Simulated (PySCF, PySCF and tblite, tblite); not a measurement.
# C₃H₁₄GeSi₂: conformers and averaged spectra

Aim: find the conformers of C₃H₁₄GeSi₂ (`C[SiH](C)[Si@H](C)[GeH3]`), weigh them, and average their properties.

Programs: PySCF 2.14.0 with density-fitted response routines of our own, and tblite 0.8.0. All values are computed, except where a source is named. Atoms count from 0 throughout.

### Step 1. The molecule as given

20 atoms, charge 0, multiplicity 1; geometry from: UFF geometry.

Bonds of the start (Å): C0–H6 1.12, C0–H7 1.10, C0–H8 1.11, C0–Si1 1.85, C2–H10 1.12, C2–H11 1.10, C2–H12 1.10, C4–H14 1.11, C4–H15 1.11, C4–H16 1.11, Ge5–H17 1.55, Ge5–H18 1.56, Ge5–H19 1.54, Si1–C2 1.88, Si1–H9 1.47, Si1–Si3 2.23, Si3–C4 1.85, Si3–Ge5 2.31, Si3–H13 1.48.

### Step 2. GFN2-xTB relaxation, conformer 1

The job: settings as JSON, then the geometry in Å.

```
{"job": {"xc": "GFN2-xTB", "basis": "xTB", "kind": "relax"}, "charge": 0, "multiplicity": 1}
C     -1.734800     0.182100    -1.279500
Si    -1.222200     0.209500     0.501900
C     -1.640800    -1.430500     1.309900
Si     0.987800     0.521300     0.614200
C      1.429100     2.122100    -0.202300
Ge     2.039600    -1.229100    -0.471000
H     -2.838800     0.029400    -1.343500
H     -1.213600    -0.632700    -1.803700
H     -1.477200     1.150900    -1.749700
H     -1.908000     1.296200     1.220500
H     -2.750100    -1.584600     1.254600
H     -1.328500    -1.421700     2.368700
H     -1.139400    -2.246900     0.778000
H      1.417000     0.547400     2.027100
H      2.523900     2.287600    -0.152300
H      0.908200     2.960400     0.315300
H      1.115800     2.091600    -1.269400
H      1.662800    -2.570600     0.217800
H      3.578700    -1.018700    -0.399000
H      1.585500    -1.253200    -1.940700
```

Command:

```console
$ OMP_NUM_THREADS=1 python ens_run.py task.json out
```

The driver reads the study from task.json and runs its stages one after another.

Log:

```text
step      E/eV     max force
  0    -514.14000    1.378
  1    -514.28911    0.700
  2    -514.36550    0.542
  3    -514.42131    0.570
  4    -514.48887    0.502
  5    -514.52291    0.521
  6    -514.55170    0.431
  7    -514.57411    0.436
  8    -514.59298    0.384
  9    -514.60428    0.266
 10    -514.61011    0.155
 11    -514.61382    0.181
 12    -514.61774    0.203
 13    -514.62191    0.246
 14    -514.62536    0.182
 15    -514.62728    0.083
 16    -514.62830    0.075
 17    -514.62927    0.093
 18    -514.63052    0.119
 19    -514.63188    0.104
 20    -514.63299    0.095
 21    -514.63369    0.078
 22    -514.63416    0.057
 23    -514.63456    0.046
 24    -514.63490    0.054
 25    -514.63517    0.063
 26    -514.63539    0.054
 27    -514.63560    0.043
 28    -514.63587    0.054
 29    -514.63627    0.068
 30    -514.63677    0.086
 31    -514.63721    0.072
 32    -514.63752    0.039
 33    -514.63752    0.039
 34    -514.63766    0.033
 35    -514.63812    0.041
 36    -514.63822    0.035
 37    -514.63835    0.022
 38    -514.63841    0.020
 39    -514.63850    0.026
 40    -514.63857    0.025
 41    -514.63865    0.020
 42    -514.63873    0.023
 43    -514.63881    0.027
 44    -514.63891    0.031
 45    -514.63903    0.032
 46    -514.63916    0.033
 47    -514.63931    0.028
 48    -514.63946    0.033
 49    -514.63962    0.037
 50    -514.63982    0.047
 51    -514.64003    0.045
 52    -514.64021    0.036
 53    -514.64035    0.029
 54    -514.64046    0.028
 55    -514.64057    0.027
 56    -514.64069    0.033
 57    -514.64084    0.032
 58    -514.64098    0.024
 59    -514.64111    0.022
 60    -514.64122    0.023
 61    -514.64130    0.024
 62    -514.64136    0.017
 63    -514.64140    0.014
 64    -514.64144    0.021
 65    -514.64149    0.023
 66    -514.64152    0.014
 67    -514.64154    0.010
 68    -514.64156    0.011
 69    -514.64158    0.015
 70    -514.64159    0.013
 71    -514.64160    0.008
 72    -514.64161    0.007
 73    -514.64162    0.010
 74    -514.64163    0.013
 75    -514.64164    0.011
 76    -514.64165    0.008
 77    -514.64166    0.009
 78    -514.64167    0.012
 79    -514.64169    0.012
 80    -514.64171    0.011
 81    -514.64172    0.007
 82    -514.64173    0.007
 83    -514.64173    0.007
 84    -514.64174    0.007
 85    -514.64174    0.004
 86    -514.64175    0.004
```

Gain 0.502 eV; displacement 0.16 Å root mean square.

**GFN2-xTB relaxation, conformer 2**

The job: settings as JSON, then the geometry in Å.

```
{"job": {"xc": "GFN2-xTB", "basis": "xTB", "kind": "relax"}, "charge": 0, "multiplicity": 1}
C      1.231700    -1.795500     1.147800
Si     1.047000    -0.058400     0.460300
C      2.466000     0.288700    -0.702000
Si    -0.885400     0.117200    -0.630900
C     -1.070600     1.842900    -1.275400
Ge    -2.622200    -0.349400     0.834200
H      1.194500    -2.518600     0.309300
H      0.393800    -1.993900     1.853000
H      2.193500    -1.887600     1.688200
H      1.072700     0.903800     1.580600
H      3.418800     0.198700    -0.167800
H      2.348500     1.318800    -1.103000
H      2.424700    -0.432800    -1.533200
H     -0.903500    -0.850400    -1.738600
H     -0.240400     2.072400    -1.980700
H     -1.046500     2.566200    -0.427400
H     -2.035900     1.937900    -1.814500
H     -2.577100     0.659200     2.008700
H     -2.451900    -1.784200     1.395300
H     -3.962800    -0.224400     0.093200
```

Log:

```text
step      E/eV     max force
  0    -514.15517    1.372
  1    -514.28888    0.674
  2    -514.36879    0.533
  3    -514.41682    0.572
  4    -514.48063    0.440
  5    -514.51014    0.426
  6    -514.53784    0.444
  7    -514.55762    0.416
  8    -514.57450    0.437
  9    -514.58531    0.283
 10    -514.59168    0.185
 11    -514.59624    0.200
 12    -514.60094    0.266
 13    -514.60596    0.277
 14    -514.61021    0.165
 15    -514.61285    0.114
 16    -514.61466    0.102
 17    -514.61673    0.158
 18    -514.61945    0.168
 19    -514.62256    0.154
 20    -514.62510    0.162
 21    -514.62657    0.114
 22    -514.62743    0.055
 23    -514.62812    0.059
 24    -514.62880    0.093
 25    -514.62942    0.104
 26    -514.62990    0.076
 27    -514.63027    0.051
 28    -514.63069    0.061
 29    -514.63123    0.080
 30    -514.63182    0.095
 31    -514.63230    0.071
 32    -514.63265    0.044
 33    -514.63300    0.047
 34    -514.63344    0.061
 35    -514.63388    0.067
 36    -514.63419    0.039
 37    -514.63419    0.039
 38    -514.63430    0.028
 39    -514.63456    0.030
 40    -514.63462    0.033
 41    -514.63476    0.024
 42    -514.63483    0.022
 43    -514.63493    0.023
 44    -514.63501    0.023
 45    -514.63510    0.023
 46    -514.63518    0.030
 47    -514.63528    0.037
 48    -514.63539    0.033
 49    -514.63550    0.027
 50    -514.63558    0.020
 51    -514.63566    0.025
 52    -514.63575    0.037
 53    -514.63586    0.034
 54    -514.63597    0.030
 55    -514.63606    0.024
 56    -514.63614    0.022
 57    -514.63622    0.026
 58    -514.63629    0.018
 59    -514.63634    0.018
 60    -514.63638    0.017
 61    -514.63643    0.020
 62    -514.63650    0.024
 63    -514.63656    0.020
 64    -514.63660    0.015
 65    -514.63663    0.011
 66    -514.63664    0.013
 67    -514.63667    0.013
 68    -514.63670    0.013
 69    -514.63672    0.011
 70    -514.63675    0.013
 71    -514.63677    0.015
 72    -514.63679    0.018
 73    -514.63682    0.016
 74    -514.63685    0.012
 75    -514.63687    0.010
 76    -514.63689    0.014
 77    -514.63691    0.013
 78    -514.63693    0.009
 79    -514.63694    0.007
 80    -514.63694    0.005
 81    -514.63695    0.005
 82    -514.63695    0.008
 83    -514.63696    0.010
 84    -514.63697    0.010
 85    -514.63698    0.007
 86    -514.63698    0.005
 87    -514.63699    0.006
 88    -514.63700    0.010
 89    -514.63701    0.013
 90    -514.63702    0.012
 91    -514.63703    0.009
 92    -514.63704    0.007
 93    -514.63705    0.010
 94    -514.63706    0.012
 95    -514.63708    0.009
 96    -514.63708    0.006
 97    -514.63709    0.010
 98    -514.63710    0.016
 99    -514.63713    0.022
100    -514.63716    0.021
101    -514.63718    0.013
102    -514.63720    0.010
103    -514.63722    0.015
104    -514.63725    0.024
105    -514.63729    0.027
106    -514.63732    0.021
107    -514.63735    0.011
108    -514.63737    0.013
109    -514.63739    0.019
110    -514.63742    0.019
111    -514.63744    0.015
112    -514.63746    0.013
113    -514.63750    0.018
114    -514.63754    0.024
115    -514.63759    0.024
116    -514.63762    0.013
117    -514.63763    0.009
118    -514.63764    0.011
119    -514.63766    0.015
120    -514.63771    0.026
121    -514.63780    0.038
122    -514.63797    0.044
123    -514.63819    0.039
124    -514.63837    0.026
125    -514.63848    0.020
126    -514.63851    0.031
127    -514.63857    0.020
128    -514.63861    0.010
129    -514.63865    0.013
130    -514.63868    0.013
131    -514.63871    0.011
132    -514.63875    0.012
133    -514.63879    0.012
134    -514.63883    0.015
135    -514.63886    0.013
136    -514.63888    0.010
137    -514.63891    0.010
138    -514.63894    0.018
139    -514.63899    0.030
140    -514.63906    0.036
141    -514.63916    0.036
142    -514.63922    0.024
143    -514.63934    0.022
144    -514.63943    0.019
145    -514.63962    0.024
146    -514.63973    0.026
147    -514.64001    0.036
148    -514.64025    0.038
149    -514.64054    0.039
150    -514.64071    0.044
151    -514.64094    0.037
152    -514.64116    0.027
153    -514.64153    0.024
154    -514.64168    0.028
155    -514.64183    0.024
156    -514.64197    0.031
157    -514.64213    0.022
158    -514.64225    0.021
159    -514.64232    0.018
160    -514.64238    0.018
161    -514.64245    0.019
162    -514.64251    0.021
163    -514.64258    0.020
164    -514.64265    0.019
165    -514.64270    0.017
166    -514.64273    0.014
167    -514.64276    0.015
168    -514.64280    0.013
169    -514.64284    0.013
170    -514.64288    0.016
171    -514.64292    0.016
172    -514.64296    0.016
173    -514.64299    0.013
174    -514.64301    0.009
175    -514.64303    0.011
176    -514.64305    0.012
177    -514.64308    0.014
178    -514.64311    0.016
179    -514.64314    0.013
180    -514.64316    0.010
181    -514.64318    0.011
182    -514.64320    0.014
183    -514.64322    0.011
184    -514.64323    0.012
185    -514.64324    0.010
186    -514.64326    0.009
187    -514.64328    0.013
188    -514.64330    0.012
189    -514.64331    0.006
190    -514.64331    0.008
191    -514.64332    0.008
192    -514.64333    0.009
193    -514.64334    0.009
194    -514.64335    0.004
195    -514.64335    0.004
```

Relaxing gained 0.488 eV and moved the atoms by 0.45 Å on average (rms).

### Step 3. GFN2-xTB relaxation, conformer 3

The job: settings as JSON, then the geometry in Å.

```
{"job": {"xc": "GFN2-xTB", "basis": "xTB", "kind": "relax"}, "charge": 0, "multiplicity": 1}
C     -2.061900    -0.568700     1.520800
Si    -0.827700    -0.979000     0.188900
C     -1.478000    -0.478500    -1.466000
Si     1.072900     0.127300     0.590500
C      0.724000     1.950600     0.634100
Ge     2.582300    -0.347300    -1.086800
H     -3.012500    -1.114100     1.323700
H     -2.264300     0.530000     1.513700
H     -1.663200    -0.860400     2.514600
H     -0.564200    -2.431000     0.208300
H     -1.682600     0.615800    -1.474300
H     -2.436400    -1.021600    -1.670000
H     -0.747800    -0.720200    -2.243800
H      1.629400    -0.299600     1.893200
H      1.664700     2.513000     0.820300
H     -0.008800     2.178200     1.442200
H      0.307500     2.266200    -0.349300
H      2.860800    -1.877000    -1.117300
H      3.906700     0.423300    -0.810400
H      1.994000     0.103800    -2.435400
```

Log:

```text
step      E/eV     max force
  0    -514.09759    1.550
  1    -514.26709    0.717
  2    -514.34608    0.555
  3    -514.39995    0.518
  4    -514.46967    0.500
  5    -514.50343    0.534
  6    -514.53110    0.406
  7    -514.55234    0.364
  8    -514.57113    0.375
  9    -514.58293    0.295
 10    -514.58943    0.176
 11    -514.59367    0.206
 12    -514.59813    0.218
 13    -514.60289    0.254
 14    -514.60679    0.191
 15    -514.60904    0.098
 16    -514.61037    0.099
 17    -514.61182    0.128
 18    -514.61382    0.175
 19    -514.61600    0.160
 20    -514.61771    0.094
 21    -514.61876    0.091
 22    -514.61952    0.071
 23    -514.62022    0.065
 24    -514.62082    0.060
 25    -514.62128    0.071
 26    -514.62163    0.066
 27    -514.62199    0.053
 28    -514.62246    0.058
 29    -514.62306    0.077
 30    -514.62372    0.094
 31    -514.62429    0.079
 32    -514.62472    0.048
 33    -514.62514    0.050
 34    -514.62567    0.065
 35    -514.62625    0.085
 36    -514.62667    0.064
 37    -514.62688    0.037
 38    -514.62688    0.037
 39    -514.62695    0.035
 40    -514.62726    0.034
 41    -514.62733    0.031
 42    -514.62745    0.024
 43    -514.62752    0.023
 44    -514.62762    0.030
 45    -514.62772    0.031
 46    -514.62783    0.023
 47    -514.62791    0.021
 48    -514.62801    0.026
 49    -514.62812    0.032
 50    -514.62824    0.030
 51    -514.62834    0.026
 52    -514.62842    0.020
 53    -514.62850    0.022
 54    -514.62859    0.028
 55    -514.62870    0.036
 56    -514.62881    0.030
 57    -514.62890    0.021
 58    -514.62897    0.019
 59    -514.62902    0.020
 60    -514.62909    0.028
 61    -514.62918    0.028
 62    -514.62928    0.026
 63    -514.62938    0.025
 64    -514.62945    0.019
 65    -514.62950    0.018
 66    -514.62955    0.017
 67    -514.62959    0.016
 68    -514.62963    0.019
 69    -514.62968    0.016
 70    -514.62973    0.020
 71    -514.62978    0.015
 72    -514.62982    0.013
 73    -514.62985    0.012
 74    -514.62988    0.018
 75    -514.62991    0.019
 76    -514.62995    0.016
 77    -514.62998    0.012
 78    -514.63000    0.009
 79    -514.63001    0.009
 80    -514.63002    0.007
 81    -514.63003    0.005
 82    -514.63003    0.006
 83    -514.63004    0.007
 84    -514.63005    0.010
 85    -514.63007    0.012
 86    -514.63008    0.009
 87    -514.63009    0.007
 88    -514.63010    0.008
 89    -514.63011    0.011
 90    -514.63012    0.012
 91    -514.63014    0.011
 92    -514.63015    0.008
 93    -514.63016    0.011
 94    -514.63017    0.013
 95    -514.63018    0.011
 96    -514.63019    0.006
 97    -514.63020    0.005
 98    -514.63020    0.006
 99    -514.63021    0.012
100    -514.63022    0.019
101    -514.63025    0.023
102    -514.63027    0.018
103    -514.63028    0.008
104    -514.63029    0.007
105    -514.63030    0.009
106    -514.63031    0.012
107    -514.63033    0.018
108    -514.63038    0.022
109    -514.63043    0.017
110    -514.63047    0.010
111    -514.63049    0.010
112    -514.63052    0.016
113    -514.63056    0.018
114    -514.63060    0.014
115    -514.63063    0.012
116    -514.63064    0.012
117    -514.63066    0.013
118    -514.63069    0.018
119    -514.63073    0.020
120    -514.63077    0.012
121    -514.63080    0.012
122    -514.63083    0.017
123    -514.63087    0.018
124    -514.63090    0.012
125    -514.63092    0.006
126    -514.63092    0.006
127    -514.63093    0.011
128    -514.63095    0.016
129    -514.63098    0.018
130    -514.63102    0.015
131    -514.63107    0.014
132    -514.63112    0.014
133    -514.63117    0.021
134    -514.63124    0.025
135    -514.63131    0.021
136    -514.63140    0.021
137    -514.63151    0.025
138    -514.63167    0.039
139    -514.63191    0.051
140    -514.63219    0.047
141    -514.63237    0.036
142    -514.63240    0.038
143    -514.63258    0.021
144    -514.63264    0.022
145    -514.63294    0.023
146    -514.63313    0.024
147    -514.63337    0.036
148    -514.63354    0.032
149    -514.63373    0.033
150    -514.63385    0.024
151    -514.63392    0.022
152    -514.63397    0.021
153    -514.63402    0.019
154    -514.63411    0.026
155    -514.63424    0.031
156    -514.63437    0.031
157    -514.63447    0.029
158    -514.63455    0.030
159    -514.63464    0.031
160    -514.63475    0.034
161    -514.63493    0.039
162    -514.63518    0.040
163    -514.63545    0.041
164    -514.63563    0.037
165    -514.63580    0.043
166    -514.63594    0.042
167    -514.63607    0.031
168    -514.63619    0.021
169    -514.63629    0.021
170    -514.63642    0.022
171    -514.63656    0.027
172    -514.63670    0.023
173    -514.63680    0.028
174    -514.63690    0.022
175    -514.63699    0.024
176    -514.63706    0.021
177    -514.63715    0.021
178    -514.63728    0.018
179    -514.63736    0.017
180    -514.63742    0.015
181    -514.63745    0.013
182    -514.63748    0.012
183    -514.63751    0.011
184    -514.63755    0.016
185    -514.63758    0.016
186    -514.63762    0.015
187    -514.63766    0.014
188    -514.63771    0.015
189    -514.63777    0.021
190    -514.63784    0.023
191    -514.63789    0.015
192    -514.63792    0.010
193    -514.63794    0.010
194    -514.63796    0.010
195    -514.63798    0.012
196    -514.63800    0.010
197    -514.63801    0.006
198    -514.63802    0.009
199    -514.63803    0.011
200    -514.63804    0.011
201    -514.63805    0.008
202    -514.63805    0.005
203    -514.63806    0.005
204    -514.63806    0.005
205    -514.63806    0.006
206    -514.63807    0.004
```

Gain 0.540 eV; displacement 0.62 Å root mean square.

### Step 4. Shieldings, conformer 1: PBE0/pcSseg-1

The job: settings as JSON, then the geometry in Å.

```
{"job": {"xc": "PBE0", "basis": "pcSseg-1", "kind": "nmr", "pop": true}, "charge": 0, "multiplicity": 1}
C     -1.871229     0.187659    -1.278593
Si    -1.311240     0.234815     0.544019
C     -1.744672    -1.441531     1.336875
Si     1.001522     0.554591     0.643012
C      1.532495     2.183452    -0.191671
Ge     2.146989    -1.197152    -0.447579
H     -2.926430    -0.052215    -1.373538
H     -1.314585    -0.561531    -1.836858
H     -1.709906     1.145185    -1.765325
H     -2.101871     1.279199     1.227086
H     -2.801368    -1.675149     1.244662
H     -1.498647    -1.449404     2.394470
H     -1.188426    -2.248655     0.866171
H      1.527732     0.601430     2.021728
H      2.609552     2.320477    -0.142946
H      1.068718     3.043054     0.282416
H      1.248309     2.192946    -1.240800
H      1.878957    -2.570384     0.104890
H      3.649984    -1.158027    -0.489807
H      1.798969    -1.378082    -1.901249
```

Log:

```text
coarse grid: 70392 points
cycle   1  E = -2777.7458073386  dE = -6.463e-01  |g| = 9.497e-01  |ddm| = 3.898e+00
cycle   2  E = -2777.7139469896  dE =  3.186e-02  |g| = 9.562e-01  |ddm| = 1.039e+00
cycle   3  E = -2777.8402323435  dE = -1.263e-01  |g| = 7.873e-02  |ddm| = 6.644e-01
cycle   4  E = -2777.8415127550  dE = -1.280e-03  |g| = 1.731e-02  |ddm| = 9.435e-02
cycle   5  E = -2777.8416008288  dE = -8.807e-05  |g| = 4.926e-03  |ddm| = 2.502e-02
cycle   6  E = -2777.8416067755  dE = -5.947e-06  |g| = 9.494e-04  |ddm| = 5.407e-03
final grid: 145728 points
cycle   7  E = -2777.8416064001  dE = -2.793e-08  |g| = 1.026e-03  |ddm| = 2.843e-03
cycle   8  E = -2777.8416062881  dE =  1.121e-07  |g| = 1.258e-03  |ddm| = 2.319e-03
cycle   9  E = -2777.8416066879  dE = -3.998e-07  |g| = 7.477e-05  |ddm| = 1.220e-03
cycle  10  E = -2777.8416066895  dE = -1.613e-09  |g| = 1.386e-05  |ddm| = 1.206e-04
cycle  11  E = -2777.8416066896  dE = -5.230e-11  |g| = 2.657e-06  |ddm| = 1.686e-05
converged SCF energy = -2777.8416066896

GIAO shielding tensors (ppm)
atom      isotropic    diamagn.    paramagn.     s11        s22        s33       span
  0 C      191.763     254.951     -63.187    189.084    191.535    194.670      5.586
  1 Si     391.353     881.192    -489.839    361.499    402.525    410.036     48.537
  2 C      190.781     253.888     -63.107    186.319    191.186    194.838      8.519
  3 Si     425.912     881.602    -455.690    399.707    412.998    465.031     65.324
  4 C      194.824     252.911     -58.087    189.422    195.584    199.467     10.045
  5 Ge    1710.040    2758.608   -1048.568   1673.389   1697.080   1759.652     86.263
  6 H       31.377      30.076       1.301     26.389     28.209     39.533     13.144
  7 H       31.548      33.471      -1.923     26.448     30.835     37.362     10.914
  8 H       31.573      32.031      -0.458     26.446     29.533     38.738     12.292
  9 H       27.273      30.419      -3.146     24.310     24.807     32.701      8.392
 10 H       31.411      29.575       1.837     26.402     28.281     39.550     13.147
 11 H       31.607      30.755       0.852     26.794     28.896     39.131     12.337
 12 H       31.583      32.818      -1.236     26.320     31.092     37.336     11.016
 13 H       27.645      30.360      -2.715     24.538     25.160     33.237      8.699
 14 H       31.289      29.405       1.884     25.615     28.987     39.264     13.649
 15 H       31.390      30.347       1.043     25.979     28.427     39.763     13.783
 16 H       31.612      32.191      -0.578     26.984     30.005     37.848     10.864
 17 H       28.663      30.727      -2.063     21.424     23.949     40.617     19.192
 18 H       28.519      29.938      -1.419     21.766     22.524     41.266     19.500
 19 H       28.683      31.074      -2.391     21.889     24.069     40.092     18.203
```

It took 76 s on 1 thread of Intel Xeon at 2.70GHz, shared host; peak memory 1.1 GiB.

In short: HOMO -7.77 eV, LUMO -0.23 eV; dipole 1.10 D.

(Part 1 of 2 ends here.)
